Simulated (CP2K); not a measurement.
# SnH3I (SnIH3): AM1, part 2 of 2

CP2K 2026.2. The steps go on from the part before.

## (3) The doublet anion

The input, gas.inp:

```
&FORCE_EVAL
  METHOD QS
  &DFT
    CHARGE -1
    MULTIPLICITY 2
    UKS T
    &QS
      METHOD AM1
      EPS_DEFAULT 1.0E-10
      &SE
        &COULOMB
          CUTOFF [angstrom] 50
          RC_RANGE [angstrom] 0
        &END COULOMB
        &EXCHANGE
          CUTOFF [angstrom] 50
          RC_RANGE [angstrom] 0
        &END EXCHANGE
      &END SE
    &END QS
    &POISSON
      PERIODIC NONE
      POISSON_SOLVER ANALYTIC
    &END POISSON
    &SCF
      SCF_GUESS ATOMIC
      EPS_SCF 1.0E-07
      MAX_SCF 100
      ADDED_MOS 2
      &DIAGONALIZATION
        ALGORITHM STANDARD
      &END DIAGONALIZATION
      &MIXING
        METHOD DIRECT_P_MIXING
        ALPHA 0.4
      &END MIXING
    &END SCF
    &PRINT
      &MOMENTS
        PERIODIC F
        REFERENCE COM
        MAX_MOMENT 1
      &END MOMENTS
      &MO ON
        ENERGIES T
        OCCUPATION_NUMBERS T
        NDIGITS 6
        &EACH
          QS_SCF 0
        &END EACH
        ADD_LAST NUMERIC
      &END MO
      &HIRSHFELD OFF
      &END HIRSHFELD
    &END PRINT
  &END DFT
  &SUBSYS
    &CELL
      ABC 18.4 18.8 19.2
      PERIODIC NONE
    &END CELL
    &COORD
      UNIT bohr
      Sn    -0.0020220     0.0035716    -0.4422715
      I      0.0238861    -0.0425566     4.5705105
      H      3.0067054     0.0223177    -1.3918967
      H     -1.5215886     2.6179888    -1.3430662
      H     -1.5069621    -2.6013214    -1.3932762
    &END COORD
    &TOPOLOGY
      &CENTER_COORDINATES
      &END CENTER_COORDINATES
    &END TOPOLOGY
  &END SUBSYS
  &PRINT
    &FORCES ON
    &END FORCES
  &END PRINT
&END FORCE_EVAL

&GLOBAL
  PROJECT gas
  RUN_TYPE ENERGY_FORCE
  PRINT_LEVEL MEDIUM
&END GLOBAL
```

Command:

```sh
$ OMP_NUM_THREADS=1 cp2k.psmp -i gas.inp -o gas.out
```

Log:

```text
CP2K| version string:                                       CP2K version 2026.2
 CP2K| Input file name                                                   gas.inp

 GLOBAL| Basis set file name                                           BASIS_SET
 GLOBAL| Potential file name                                           POTENTIAL
 GLOBAL| Coordinate file name                                      __STD_INPUT__
 GLOBAL| Method name                                                        CP2K
 GLOBAL| Project name                                                        gas
 GLOBAL| Run type                                                   ENERGY_FORCE
 GLOBAL| FFT library                                                       FFTW3
 GLOBAL| Diagonalization library                                       ScaLAPACK
 GLOBAL| Global print level                                               MEDIUM
 GLOBAL| Total number of message passing processes                             1
 GLOBAL| Number of threads for this process                                    1
 GLOBAL| CPU model name                                                  UNKNOWN

 CELL| Volume [angstrom^3]:                                          6641.664000
 CELL| Vector a [angstrom]:      18.400     0.000     0.000   |a| =    18.400000
 CELL| Vector b [angstrom]:       0.000    18.800     0.000   |b| =    18.800000
 CELL| Vector c [angstrom]:       0.000     0.000    19.200   |c| =    19.200000
 CELL| Angle (b,c), alpha [degree]:                                    90.000000
 CELL| Angle (a,c), beta  [degree]:                                    90.000000
 CELL| Angle (a,b), gamma [degree]:                                    90.000000
 CELL| Numerically orthorhombic:                                             YES
 CELL| Periodicity                                                          NONE

 GENERATE|  Preliminary Number of Bonds generated:                             0
 GENERATE|  Achieved consistency in connectivity generation.

                                   2008 - 2015

 SEMIEMPIRICAL|                             Coulomb Integral cutoff/taper values
 SEMIEMPIRICAL| Cutoff [a.u.]                                             94.486
 SEMIEMPIRICAL| Taper  [a.u.]                                             94.486
 SEMIEMPIRICAL| Range  [a.u.]                                              0.000

 SEMIEMPIRICAL|                            Exchange Integral cutoff/taper values
 SEMIEMPIRICAL| Cutoff [a.u.]                                             94.486
 SEMIEMPIRICAL| Taper  [a.u.]                                             94.486
 SEMIEMPIRICAL| Range  [a.u.]                                              0.000

 ATOMIC KIND INFORMATION

  1. Atomic kind: Sn                                    Number of atoms:       1

     Orbital Basis Set                                                Tin_STO-6G

       Number of orbital shell sets:                                           2
       Number of orbital shells:                                               2
       Number of primitive Cartesian functions:                               12
       Number of Cartesian basis functions:                                    4
       Number of spherical basis functions:                                    4
       Norm type:                                                              2

     AE Potential information for                                            Tin
       Gaussian exponent of the core charge distribution:               1.005986
       Electronic configuration (s p d ...):                       2   2   0   0

  2. Atomic kind: I                                     Number of atoms:       1

     Orbital Basis Set                                             Iodine_STO-6G

       Number of orbital shell sets:                                           2
       Number of orbital shells:                                               2
       Number of primitive Cartesian functions:                               12
       Number of Cartesian basis functions:                                    4
       Number of spherical basis functions:                                    4
       Norm type:                                                              2

     AE Potential information for                                         Iodine
       Gaussian exponent of the core charge distribution:               1.130646
       Electronic configuration (s p d ...):                       2   5   0   0

  3. Atomic kind: H                                     Number of atoms:       3

     Orbital Basis Set                                           Hydrogen_STO-6G

       Number of orbital shell sets:                                           1
       Number of orbital shells:                                               1
       Number of primitive Cartesian functions:                                6
       Number of Cartesian basis functions:                                    1
       Number of spherical basis functions:                                    1
       Norm type:                                                              2

     AE Potential information for                                       Hydrogen
       Gaussian exponent of the core charge distribution:              12.500000
       Electronic configuration (s p d ...):                       1   0   0   0

 MOLECULE KIND INFORMATION

 All atoms are their own molecule, skipping detailed information

 TOTAL NUMBERS AND MAXIMUM NUMBERS

  Total number of            - Atomic kinds:                                   3
                             - Atoms:                                          5
                             - Shell sets:                                     7
                             - Shells:                                         7
                             - Primitive Cartesian functions:                 42
                             - Cartesian basis functions:                     11
                             - Spherical basis functions:                     11

  Maximum angular momentum of the orbital basis functions:                     1

 MODULE QUICKSTEP: ATOMIC COORDINATES IN ANGSTROM

   Atom Kind Element         X             Y             Z       Z(eff)     Mass
      1    1 Sn   50      8.805985      9.397480      8.525300   4.0000 118.7100
      2    2 I    53      8.819695      9.373070     11.177950   7.0000 126.9045
      3    3 H     1     10.398135      9.407400      8.022780   1.0000   1.0079
      4    3 H     1      8.001865     10.780970      8.048620   1.0000   1.0079
      5    3 H     1      8.009605      8.019030      8.022050   1.0000   1.0079

 SCF PARAMETERS         Density guess:                                    ATOMIC
                        --------------------------------------------------------
                        max_scf:                                             100
                        max_scf_history:                                       0
                        max_diis:                                              4
                        --------------------------------------------------------
                        eps_scf:                                        1.00E-07
                        eps_scf_history:                                0.00E+00
                        eps_diis:                                       1.00E-01
                        eps_eigval:                                     1.00E-05
                        --------------------------------------------------------
                        level_shift [a.u.]:                             0.000000
                        added MOs                                         2    2
                        --------------------------------------------------------
                        Mixing method:                           DIRECT_P_MIXING
                        --------------------------------------------------------
                        No outer SCF

 PW_GRID| Information for grid number                                          1
 PW_GRID| Cutoff [a.u.]                                                      1.0
 PW_GRID| spherical cutoff:                                                   NO
 PW_GRID|   Bounds   1             -7       7                Points:          15
 PW_GRID|   Bounds   2             -7       7                Points:          15
 PW_GRID|   Bounds   3             -9       8                Points:          18
 PW_GRID| Volume element (a.u.^3)   11.07         Volume (a.u.^3)     44820.1709
 PW_GRID| Grid span                                                    FULLSPACE

 POISSON| Solver                                                        ANALYTIC
 POISSON| Periodicity                                                       NONE

 Extrapolation method: initial_guess

 Spin 1

 Number of electrons:                                                          8
 Number of occupied orbitals:                                                  8
 Number of molecular orbitals:                                                10

 Spin 2

 Number of electrons:                                                          7
 Number of occupied orbitals:                                                  7
 Number of molecular orbitals:                                                 9

 Number of orbital functions:                                                 11
 Number of independent orbital functions:                                     11

 SCF WAVEFUNCTION OPTIMIZATION

  Step     Update method      Time    Convergence         Total energy    Change
  ------------------------------------------------------------------------------
     1 P_Mix/Diag. 0.40E+00    0.0     0.39261276       -15.9206788156 -1.59E+01
     2 P_Mix/Diag. 0.40E+00    0.0     0.22918753       -16.3687393993 -4.48E-01
     3 P_Mix/Diag. 0.40E+00    0.0     0.15206223       -16.7206810504 -3.52E-01
     4 P_Mix/Diag. 0.40E+00    0.0     0.10772058       -16.9630644650 -2.42E-01
     5 P_Mix/Diag. 0.40E+00    0.0     0.07607116       -17.1204450778 -1.57E-01
     6 DIIS/Diag.  0.77E-02    0.0     0.19331997       -17.2196033807 -9.92E-02
     7 P_Mix/Diag. 0.40E+00    0.0     0.00740991       -17.3793312439 -1.60E-01
     8 DIIS/Diag.  0.57E-03    0.0     0.00789348       -17.3793626183 -3.14E-05
     9 DIIS/Diag.  0.13E-02    0.0     0.00274972       -17.3794552840 -9.27E-05
    10 DIIS/Diag.  0.14E-02    0.0     0.00493632       -17.3794342727  2.10E-05
    11 DIIS/Diag.  0.15E-02    0.0     0.00176579       -17.3794242105  1.01E-05
    12 DIIS/Diag.  0.14E-02    0.0     0.03241211       -17.3794377842 -1.36E-05
    13 DIIS/Diag.  0.26E-03    0.0     0.00335290       -17.3795793124 -1.42E-04
    14 DIIS/Diag.  0.14E-03    0.0     0.00324784       -17.3795840715 -4.76E-06
    15 DIIS/Diag.  0.56E-04    0.0     0.00044650       -17.3795860738 -2.00E-06
    16 DIIS/Diag.  0.32E-04    0.0     0.00026790       -17.3795861696 -9.58E-08
    17 DIIS/Diag.  0.32E-05    0.0     0.00003013       -17.3795862032 -3.36E-08
    18 DIIS/Diag.  0.10E-05    0.0     0.00001289       -17.3795862036 -4.38E-10
    19 DIIS/Diag.  0.40E-06    0.0     0.00000254       -17.3795862037 -6.23E-11
    20 DIIS/Diag.  0.33E-06    0.0     0.00000121       -17.3795862037 -5.37E-12
    21 DIIS/Diag.  0.32E-06    0.0     0.00000094       -17.3795862037 -2.10E-12
    22 DIIS/Diag.  0.25E-06    0.0     0.00000017       -17.3795862037 -1.20E-12
    23 DIIS/Diag.  0.27E-06    0.0     0.00000088       -17.3795862037  0.00E+00
    24 DIIS/Diag.  0.24E-06    0.0     0.00000055       -17.3795862037 -1.28E-12
    25 DIIS/Diag.  0.22E-06    0.0     0.00000045       -17.3795862037 -7.21E-13
    26 DIIS/Diag.  0.20E-06    0.0     0.00000036       -17.3795862037 -5.65E-13
    27 DIIS/Diag.  0.19E-06    0.0     0.00000046       -17.3795862037 -4.44E-13
    28 DIIS/Diag.  0.17E-06    0.0     0.00000037       -17.3795862037 -5.12E-13
    29 DIIS/Diag.  0.16E-06    0.0     0.00000034       -17.3795862037 -3.94E-13
    30 DIIS/Diag.  0.15E-06    0.0     0.00000032       -17.3795862037 -3.30E-13
    31 DIIS/Diag.  0.14E-06    0.0     0.00000031       -17.3795862037 -3.02E-13
    32 DIIS/Diag.  0.13E-06    0.0     0.00000028       -17.3795862037 -2.70E-13
    33 DIIS/Diag.  0.12E-06    0.0     0.00000026       -17.3795862037 -2.34E-13
    34 DIIS/Diag.  0.11E-06    0.0     0.00000025       -17.3795862037 -1.99E-13
    35 DIIS/Diag.  0.10E-06    0.0     0.00000023       -17.3795862037 -1.78E-13
    36 DIIS/Diag.  0.98E-07    0.0     0.00000021       -17.3795862037 -1.53E-13
    37 DIIS/Diag.  0.91E-07    0.0     0.00000020       -17.3795862037 -1.39E-13
    38 DIIS/Diag.  0.85E-07    0.0     0.00000019       -17.3795862037 -1.28E-13
    39 DIIS/Diag.  0.80E-07    0.0     0.00000017       -17.3795862037 -9.59E-14
    40 DIIS/Diag.  0.75E-07    0.0     0.00000016       -17.3795862037 -8.53E-14
    41 DIIS/Diag.  0.70E-07    0.0     0.00000015       -17.3795862037 -8.88E-14
    42 DIIS/Diag.  0.65E-07    0.0     0.00000014       -17.3795862037 -6.39E-14
    43 DIIS/Diag.  0.61E-07    0.0     0.00000013       -17.3795862037 -6.04E-14
    44 DIIS/Diag.  0.57E-07    0.0     0.00000012       -17.3795862037 -5.33E-14
    45 DIIS/Diag.  0.53E-07    0.0     0.00000012       -17.3795862037 -5.33E-14
    46 DIIS/Diag.  0.50E-07    0.0     0.00000011       -17.3795862037 -4.26E-14
    47 DIIS/Diag.  0.47E-07    0.0     0.00000010       -17.3795862037 -3.91E-14
    48 DIIS/Diag.  0.44E-07    0.0     0.00000010       -17.3795862037 -3.20E-14

  *** SCF run converged in    48 steps ***

  Core-core repulsion energy [eV]:                            322.90603117197230
  Core Hamiltonian energy [eV]:                              -791.66065892820882
  Two-electron integral energy [eV]:                           -8.33592740087079
  Electronic energy [eV]:                                    -795.82862262864421

  Total energy [eV]:                                         -472.92259145667191

  Atomic reference energy [eV]:                               472.75779937844914
  Heat of formation [kcal/mol]:                                -3.80019590326192

 MO| ALPHA EIGENVALUES AND OCCUPATION NUMBERS
 MO|
 MO|  Index      Eigenvalue [a.u.]        Eigenvalue [eV]             Occupation
 MO|      1              -0.811175             -22.073187               1.000000
 MO|      2              -0.362411              -9.861698               1.000000
 MO|      3              -0.255440              -6.950885               1.000000
 MO|      4              -0.255380              -6.949233               1.000000
 MO|      5              -0.212595              -5.784999               1.000000
 MO|      6              -0.143282              -3.898894               1.000000
 MO|      7              -0.143278              -3.898802               1.000000
 MO|      8              -0.074407              -2.024715               1.000000
 MO|      9               0.213161               5.800395               0.000000
 MO|     10               0.250433               6.814623               0.000000
 MO| Sum:                                                               8.000000
 MO| E(Fermi):           -0.074407 a.u.         -2.024715 eV
 MO| Band gap:            0.287568 a.u.          7.825111 eV

 MO| BETA EIGENVALUES AND OCCUPATION NUMBERS
 MO|
 MO|  Index      Eigenvalue [a.u.]        Eigenvalue [eV]             Occupation
 MO|      1              -0.780030             -21.225682               1.000000
 MO|      2              -0.341987              -9.305930               1.000000
 MO|      3              -0.246504              -6.707725               1.000000
 MO|      4              -0.246457              -6.706445               1.000000
 MO|      5              -0.164760              -4.483357               1.000000
 MO|      6              -0.133170              -3.623745               1.000000
 MO|      7              -0.133167              -3.623672               1.000000
 MO|      8               0.208331               5.668985               0.000000
 MO|      9               0.244725               6.659311               0.000000
 MO| Sum:                                                               7.000000
 MO| E(Fermi):           -0.133167 a.u.         -3.623672 eV
 MO| Band gap:            0.341499 a.u.          9.292657 eV

 POPULATION ANALYSIS

 # Atom  Element  Kind  Atomic population (alpha,beta)   Net charge  Spin moment
      1     Sn       1           2.038982     1.587664     0.373355     0.451318
      2     I        2           3.949286     3.565532    -0.514818     0.383755
      3     H        3           0.670607     0.615568    -0.286175     0.055038
      4     H        3           0.670507     0.615671    -0.286178     0.054836
      5     H        3           0.670619     0.615565    -0.286184     0.055053
 # Total charge and spin         8.000000     7.000000    -1.000000

 SE_DIPOLE| Dipole type                                             non-periodic
 SE_DIPOLE| Moment [a.u.]           0.00048474      -0.00098513       0.13431423
 SE_DIPOLE| Moment [Debye]          0.00123208      -0.00250395       0.34139269
 SE_DIPOLE| Derivative [a.u.]       0.00000000       0.00000000       0.00000000

 ENERGY| Total FORCE_EVAL ( QS ) energy [hartree]            -17.379586203688305

 FORCES| Atomic forces [hartree/bohr]
 FORCES|   Atom     x               y               z               |f|
 FORCES|      1  1.14629239E-04 -2.15738730E-04  2.64056634E-02   2.64067935E-02
 FORCES|      2  1.15072929E-05 -2.29519795E-05  1.93872972E-03   1.93889972E-03
 FORCES|      3 -7.80103536E-03  5.43323380E-05 -9.41268725E-03   1.22252929E-02
 FORCES|      4  3.85517857E-03 -6.62390648E-03 -9.52688109E-03   1.22270194E-02
 FORCES|      5  3.81972026E-03  6.80826485E-03 -9.40482479E-03   1.22226618E-02
 FORCES| Sum    -4.16333634E-17  4.85722573E-17 -1.38777878E-16
 FORCES| Total atomic force                                       1.52813287E-16

 MEMORY| Estimated peak process memory [MiB]                                 138

 -------------------------------------------------------------------------------
 ----                             MULTIGRID INFO                            ----
 -------------------------------------------------------------------------------
 total grid count     :           930              cutoff [a.u.]            1.00

 -------------------------------------------------------------------------------
 -                                                                             -
 -                                T I M I N G                                  -
 -                                                                             -
 -------------------------------------------------------------------------------
 SUBROUTINE                       CALLS  ASD         SELF TIME        TOTAL TIME
                                MAXIMUM       AVERAGE  MAXIMUM  AVERAGE  MAXIMUM
 CP2K                                 1  1.0    0.004    0.004    0.139    0.139
 qs_forces                            1  2.0    0.000    0.000    0.130    0.130
 qs_energies                          1  3.0    0.000    0.000    0.128    0.128
 scf_env_do_scf                       1  4.0    0.000    0.000    0.126    0.126
 scf_env_do_scf_inner_loop           48  5.0    0.003    0.003    0.126    0.126
 qs_scf_new_mos                      48  6.0    0.001    0.001    0.094    0.094
 calculate_dm_sparse                 96  7.0    0.000    0.000    0.065    0.065
 cp_dbcsr_plus_fm_fm_t               96  8.0    0.001    0.001    0.064    0.064
 dbcsr_multiply_generic              96  9.0    0.003    0.003    0.048    0.048
 make_m2s                           192 10.0    0.002    0.002    0.026    0.026
 qs_ks_update_qs_env                 48  6.0    0.000    0.000    0.025    0.025
 rebuild_ks_matrix                   49  6.9    0.000    0.000    0.024    0.024
 build_se_fock_matrix                49  7.9    0.001    0.001    0.024    0.024
 build_fock_matrix_coulomb           49  8.9    0.002    0.002    0.020    0.020
 dbcsr_finalize                    1683 11.2    0.005    0.005    0.017    0.017
 -------------------------------------------------------------------------------

 -------------------------------------------------------------------------------
```

It took 0.5 s on 1 thread of Arm Neoverse N1, shared host; peak memory 0.14 GiB.

## (4) Results

The summary covers parts 1 to 2.

Level: AM1.

| quantity | value |
| --- | --- |
| singlet SnH3I: total energy | -17.31395 Eh |
| singlet SnH3I: dipole moment | 2.23 D |
| singlet SnH3I: HOMO energy | -10.26 eV |
| singlet SnH3I: LUMO energy | -1.54 eV |
| singlet SnH3I: HOMO–LUMO gap | 8.72 eV |
| singlet SnH3I: heat of formation at this unrelaxed shape | 37.4 kcal/mol |
| singlet SnH3I: largest force on an atom | 0.620 eV/Å |
| doublet anion: total energy | -17.37959 Eh |
| doublet anion: HOMO energy (highest over α and β) | -2.02 eV |
| doublet anion: LUMO energy (lowest over α and β) | 5.67 eV |
| doublet anion: heat of formation at this unrelaxed shape | -3.8 kcal/mol |
| doublet anion: largest force on an atom | 1.358 eV/Å |
| vertical electron affinity (to the doublet anion) | 1.786 eV |

In words: At fixed nuclei the extra electron is bound by 1.79 eV (172 kJ/mol). The largest force (singlet SnH3I) is 0.62 eV/Å: the shape isn't a stationary point for this species at this level. A minimal valence basis can't be trusted even for the sign of an electron affinity.
